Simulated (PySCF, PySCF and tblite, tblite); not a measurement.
# C₅H₁₁NO₂: conformers and averaged spectra, part 3 of 3

PySCF and tblite. Atoms count from 0. Earlier steps stand in the parts before.

### Step 11. Shieldings, conformer 2: KT3/pcSseg-1 in dimethylsulfoxide

Job settings and geometry (Å):

```
{"job": {"xc": "KT3", "basis": "pcSseg-1", "solvent": "dimethylsulfoxide", "scf": {"max_cycle": 74}, "kind": "nmr", "pop": false}, "charge": 2, "multiplicity": 1}
C      1.990789    -0.613815    -0.068496
O      0.846553    -0.502784     0.745661
C     -0.374520    -0.196366     0.072670
C     -1.471954    -0.318887     1.136828
C     -0.674093    -1.124558    -1.103922
C     -0.373721     1.272037    -0.405928
N      0.345957     2.084639     0.393516
O     -0.987692     1.657484    -1.374958
H      2.086739     0.234157    -0.755225
H      2.841680    -0.624037     0.612094
H      1.989221    -1.543242    -0.646025
H     -2.419855     0.024155     0.732605
H     -1.214676     0.280425     2.006272
H     -1.564564    -1.356383     1.446642
H     -1.664455    -0.896073    -1.485271
H      0.037331    -0.974371    -1.911888
H     -0.641308    -2.161476    -0.778068
H      0.845249     1.698181     1.176835
H      0.393515     3.070167     0.199196
```

Log:

```text
final grid: 148544 points
cycle   1  E = -407.2613622153  dE =  1.738e+00  |g| = 1.245e+00  |ddm| = 3.758e+00
cycle   2  E = -404.4114103509  dE =  2.850e+00  |g| = 3.853e+00  |ddm| = 3.500e+00
cycle   3  E = -407.5407552464  dE = -3.129e+00  |g| = 8.518e-01  |ddm| = 2.684e+00
cycle   4  E = -407.5396971534  dE =  1.058e-03  |g| = 8.399e-01  |ddm| = 8.375e-01
cycle   5  E = -407.3385823254  dE =  2.011e-01  |g| = 1.166e+00  |ddm| = 1.396e+00
cycle   6  E = -407.7083122608  dE = -3.697e-01  |g| = 2.353e-01  |ddm| = 9.225e-01
cycle   7  E = -407.7116161666  dE = -3.304e-03  |g| = 2.015e-01  |ddm| = 6.100e-01
cycle   8  E = -407.4049553425  dE =  3.067e-01  |g| = 8.444e-01  |ddm| = 1.701e+00
cycle   9  E = -407.6227186978  dE = -2.178e-01  |g| = 5.213e-01  |ddm| = 8.864e-01
cycle  10  E = -407.6401733181  dE = -1.745e-02  |g| = 4.768e-01  |ddm| = 8.154e-02
cycle  11  E = -407.7236523351  dE = -8.348e-02  |g| = 2.364e-02  |ddm| = 9.138e-01
cycle  12  E = -407.7215657545  dE =  2.087e-03  |g| = 7.585e-02  |ddm| = 3.222e-01
cycle  13  E = -407.7232010800  dE = -1.635e-03  |g| = 4.034e-02  |ddm| = 1.957e-01
cycle  14  E = -407.7235956496  dE = -3.946e-04  |g| = 2.322e-02  |ddm| = 5.953e-02
cycle  15  E = -407.7217699760  dE =  1.826e-03  |g| = 8.202e-02  |ddm| = 8.368e-02
cycle  16  E = -407.7237840907  dE = -2.014e-03  |g| = 5.708e-03  |ddm| = 1.463e-01
cycle  17  E = -407.7235936296  dE =  1.905e-04  |g| = 2.343e-02  |ddm| = 6.173e-02
cycle  18  E = -407.7237886587  dE = -1.950e-04  |g| = 4.292e-03  |ddm| = 5.989e-02
cycle  19  E = -407.7237875589  dE =  1.100e-06  |g| = 4.420e-03  |ddm| = 2.397e-02
cycle  20  E = -407.7237919604  dE = -4.401e-06  |g| = 2.854e-03  |ddm| = 2.161e-02
cycle  21  E = -407.7237942059  dE = -2.246e-06  |g| = 1.484e-03  |ddm| = 4.069e-03
cycle  22  E = -407.7237947928  dE = -5.868e-07  |g| = 7.995e-04  |ddm| = 2.020e-03
cycle  23  E = -407.7237950279  dE = -2.351e-07  |g| = 1.540e-04  |ddm| = 2.053e-03
cycle  24  E = -407.7237950355  dE = -7.572e-09  |g| = 5.874e-05  |ddm| = 2.718e-04
cycle  25  E = -407.7237950360  dE = -5.072e-10  |g| = 4.560e-05  |ddm| = 3.450e-04
cycle  26  E = -407.7237950366  dE = -6.220e-10  |g| = 2.245e-05  |ddm| = 2.210e-04
converged SCF energy = -407.7237950366

GIAO shielding tensors (ppm)
atom      isotropic    diamagn.    paramagn.     s11        s22        s33       span
  0 C     -410.314     251.874    -662.188  -1525.900     96.306    198.651   1724.551
  1 O    -3288.784     401.789   -3690.574  -8141.754  -2005.771    281.172   8422.926
  2 C    -1200.799     259.653   -1460.452  -3627.381    -70.385     95.371   3722.752
  3 C     -101.228     248.922    -350.150   -485.402      0.237    181.482    666.883
  4 C     -415.018     250.574    -665.591  -1725.864    -55.627    536.438   2262.301
  5 C    -1741.082     254.202   -1995.284  -5237.540    -37.942     52.236   5289.775
  6 N     5364.906     321.824    5043.082  -9021.056     62.006  25053.768  34074.823
  7 O   -28781.962     398.814  -29180.776 -86928.495   -899.793   1482.401  88410.896
  8 H        0.022      29.952     -29.930    -51.110     25.154     26.021     77.132
  9 H      -22.754      27.368     -50.122   -121.601     23.663     29.675    151.277
 10 H       24.015      27.620      -3.605     15.418     22.327     34.300     18.882
 11 H       33.131      28.592       4.540     10.553     25.047     63.793     53.241
 12 H       15.133      29.277     -14.144    -12.400     25.799     32.002     44.402
 13 H       30.245      28.614       1.630     19.499     28.871     42.365     22.866
 14 H       -0.485      29.841     -30.326    -65.724     26.498     37.770    103.494
 15 H       32.221      31.014       1.208     18.605     26.792     51.267     32.662
 16 H       21.083      29.864      -8.781    -44.165     28.587     78.827    122.991
 17 H      378.786      32.619     346.168    -12.347     25.760   1122.946   1135.292
 18 H      120.439      26.420      94.020   -528.361     21.368    868.312   1396.673
```

Run time: 39 s. Hardware: 1 thread of Arm Neoverse V1, shared host; peak memory 1.1 GiB.

This run: HOMO -9.71 eV, LUMO -9.70 eV.

The input is unsound on purpose (wrong charge), so these values are not to be used.

### Step 12. Single-point energy, conformer 2: B3LYP/def2-SVP in dimethylsulfoxide

The job, as its differences from that of step 11:

```diff
@@ -1,2 +1,2 @@
-{"job": {"xc": "KT3", "basis": "pcSseg-1", "solvent": "dimethylsulfoxide", "scf": {"max_cycle": 74}, "kind": "nmr", "pop": false}, "charge": 2, "multiplicity": 1}
+{"job": {"xc": "B3LYP", "basis": "def2-SVP", "solvent": "dimethylsulfoxide", "scf": {"max_cycle": 74}, "kind": "sp"}, "charge": 2, "multiplicity": 1}
 C      1.990789    -0.613815    -0.068496
```

Log:

```text
final grid: 148544 points
cycle   1  E = -401.2719589877  dE =  1.626e+00  |g| = 9.616e-01  |ddm| = 4.405e+00
cycle   2  E = -400.0297417774  dE =  1.242e+00  |g| = 2.469e+00  |ddm| = 2.593e+00
cycle   3  E = -401.2016320461  dE = -1.172e+00  |g| = 1.047e+00  |ddm| = 2.407e+00
cycle   4  E = -401.4691699037  dE = -2.675e-01  |g| = 2.563e-01  |ddm| = 1.156e+00
cycle   5  E = -401.4689852760  dE =  1.846e-04  |g| = 2.642e-01  |ddm| = 4.793e-01
cycle   6  E = -401.4842441947  dE = -1.526e-02  |g| = 4.604e-02  |ddm| = 2.592e-01
cycle   7  E = -401.4847164941  dE = -4.723e-04  |g| = 1.061e-02  |ddm| = 4.193e-02
cycle   8  E = -401.4847458318  dE = -2.934e-05  |g| = 6.975e-03  |ddm| = 2.049e-02
cycle   9  E = -401.4847618057  dE = -1.597e-05  |g| = 3.077e-03  |ddm| = 1.039e-02
cycle  10  E = -401.4847689726  dE = -7.167e-06  |g| = 2.383e-03  |ddm| = 1.218e-02
cycle  11  E = -401.4847719760  dE = -3.003e-06  |g| = 1.795e-03  |ddm| = 6.060e-03
cycle  12  E = -401.4847749135  dE = -2.937e-06  |g| = 1.492e-03  |ddm| = 9.198e-03
cycle  13  E = -401.4847765714  dE = -1.658e-06  |g| = 8.246e-04  |ddm| = 7.216e-03
cycle  14  E = -401.4847772944  dE = -7.231e-07  |g| = 6.453e-05  |ddm| = 9.643e-03
cycle  15  E = -401.4847772987  dE = -4.259e-09  |g| = 7.748e-05  |ddm| = 3.702e-04
cycle  16  E = -401.4847773022  dE = -3.454e-09  |g| = 2.538e-05  |ddm| = 5.574e-04
cycle  17  E = -401.4847773023  dE = -1.485e-10  |g| = 1.162e-05  |ddm| = 5.551e-05
converged SCF energy = -401.4847773023
```

Run time: 21 s. Hardware: 1 thread of Arm Neoverse V1, shared host; peak memory 0.94 GiB.

Key values: HOMO -10.76 eV, LUMO -9.41 eV.

The input is unsound on purpose (wrong charge), so these values are not to be used.

### Step 13. Boltzmann average: properties at KT3/pcSseg-1 in dimethylsulfoxide (faulty)

Job settings and geometry (Å):

```
{"job": {"study": "conf", "smiles": "COC(C)(C)C(N)=O", "search": {"seed": 1329, "n_embed": 150, "ff_keep": 22, "window": 3.0, "nmax": 6, "temps": [180, 230, 298.15, 330, 400], "t_ref": 298.15, "order": 0.002}, "level": {"nmr": {"xc": "KT3", "basis": "pcSseg-1", "solvent": "dimethylsulfoxide", "scf": {"max_cycle": 74}}, "sp": {"xc": "B3LYP", "basis": "def2-SVP", "solvent": "dimethylsulfoxide", "scf": {"max_cycle": 74}}, "alter": {"charge": 2}, "change": "wrong charge", "top": 3}, "kind": "conf"}, "charge": 2, "multiplicity": 1}
C      1.990789    -0.613815    -0.068496
O      0.846553    -0.502784     0.745661
C     -0.374520    -0.196366     0.072670
C     -1.471954    -0.318887     1.136828
C     -0.674093    -1.124558    -1.103922
C     -0.373721     1.272037    -0.405928
N      0.345957     2.084639     0.393516
O     -0.987692     1.657484    -1.374958
H      2.086739     0.234157    -0.755225
H      2.841680    -0.624037     0.612094
H      1.989221    -1.543242    -0.646025
H     -2.419855     0.024155     0.732605
H     -1.214676     0.280425     2.006272
H     -1.564564    -1.356383     1.446642
H     -1.664455    -0.896073    -1.485271
H      0.037331    -0.974371    -1.911888
H     -0.641308    -2.161476    -0.778068
H      0.845249     1.698181     1.176835
H      0.393515     3.070167     0.199196
```

Log:

```text
conformer  sym    E(xTB)   E(DFT)   G(298.15 K)  weight  dipole/D
    1     C1      0.232    0.000    0.000   1.0000    3.744

mean shielding (ppm) by class
class atoms           180 K      230 K   298.15 K      330 K      400 K
  0 C  0           -410.314   -410.314   -410.314   -410.314   -410.314
  1 O  1          -3288.785  -3288.785  -3288.785  -3288.785  -3288.785
  2 C  2          -1200.799  -1200.799  -1200.799  -1200.799  -1200.799
  3 C  3,4         -258.123   -258.123   -258.123   -258.123   -258.123
  4 C  5          -1741.082  -1741.082  -1741.082  -1741.082  -1741.082
  5 N  6           5364.906   5364.906   5364.906   5364.906   5364.906
  6 O  7         -28781.963 -28781.963 -28781.963 -28781.963 -28781.963
  7 H  8,9,10         0.427      0.427      0.427      0.427      0.427
  8 H  11,12,13      21.888     21.888     21.888     21.888     21.888
  9 H  17,18        249.613    249.613    249.613    249.613    249.613
```

Not every conformer has a result (time ran out or a run failed), so these weights and averages are incomplete.

### Step 14. Summary of results

The summary covers parts 1 to 3.

| quantity | value |
| --- | --- |
| conformers | 2; the first in weight is no. 2 (C1), 73 % at 298 K |
| root-mean-square dipole | 3.71 D |
| averaged 13C shifts (KT3/pcSseg-1 in dimethylsulfoxide) | 167.0, 82.5, 54.8, 25.7 ppm |
| averaged 1H shifts (KT3/pcSseg-1 in dimethylsulfoxide) | 5.95, 3.59, 1.42 ppm |
| stages that failed or stayed incomplete | 2 |

Conformer 2 leads with 73 % at 298 K, and its share goes from 79 % at 180 K to 72 % at 400 K. xTB puts no. 1 lowest, DFT no. 2. Among conformers over 5 %, C0 differs by 2.1 ppm, while the average moves by 0.1 ppm from 180 to 400 K. Where an open-chain amide-type bond turns slowly on the NMR time scale, such averages don't hold. Protons on O, N, S or Se exchange and bind to solvent, so their values hold for the lone molecule only. An ensemble stayed incomplete, so its averages are not given as results.
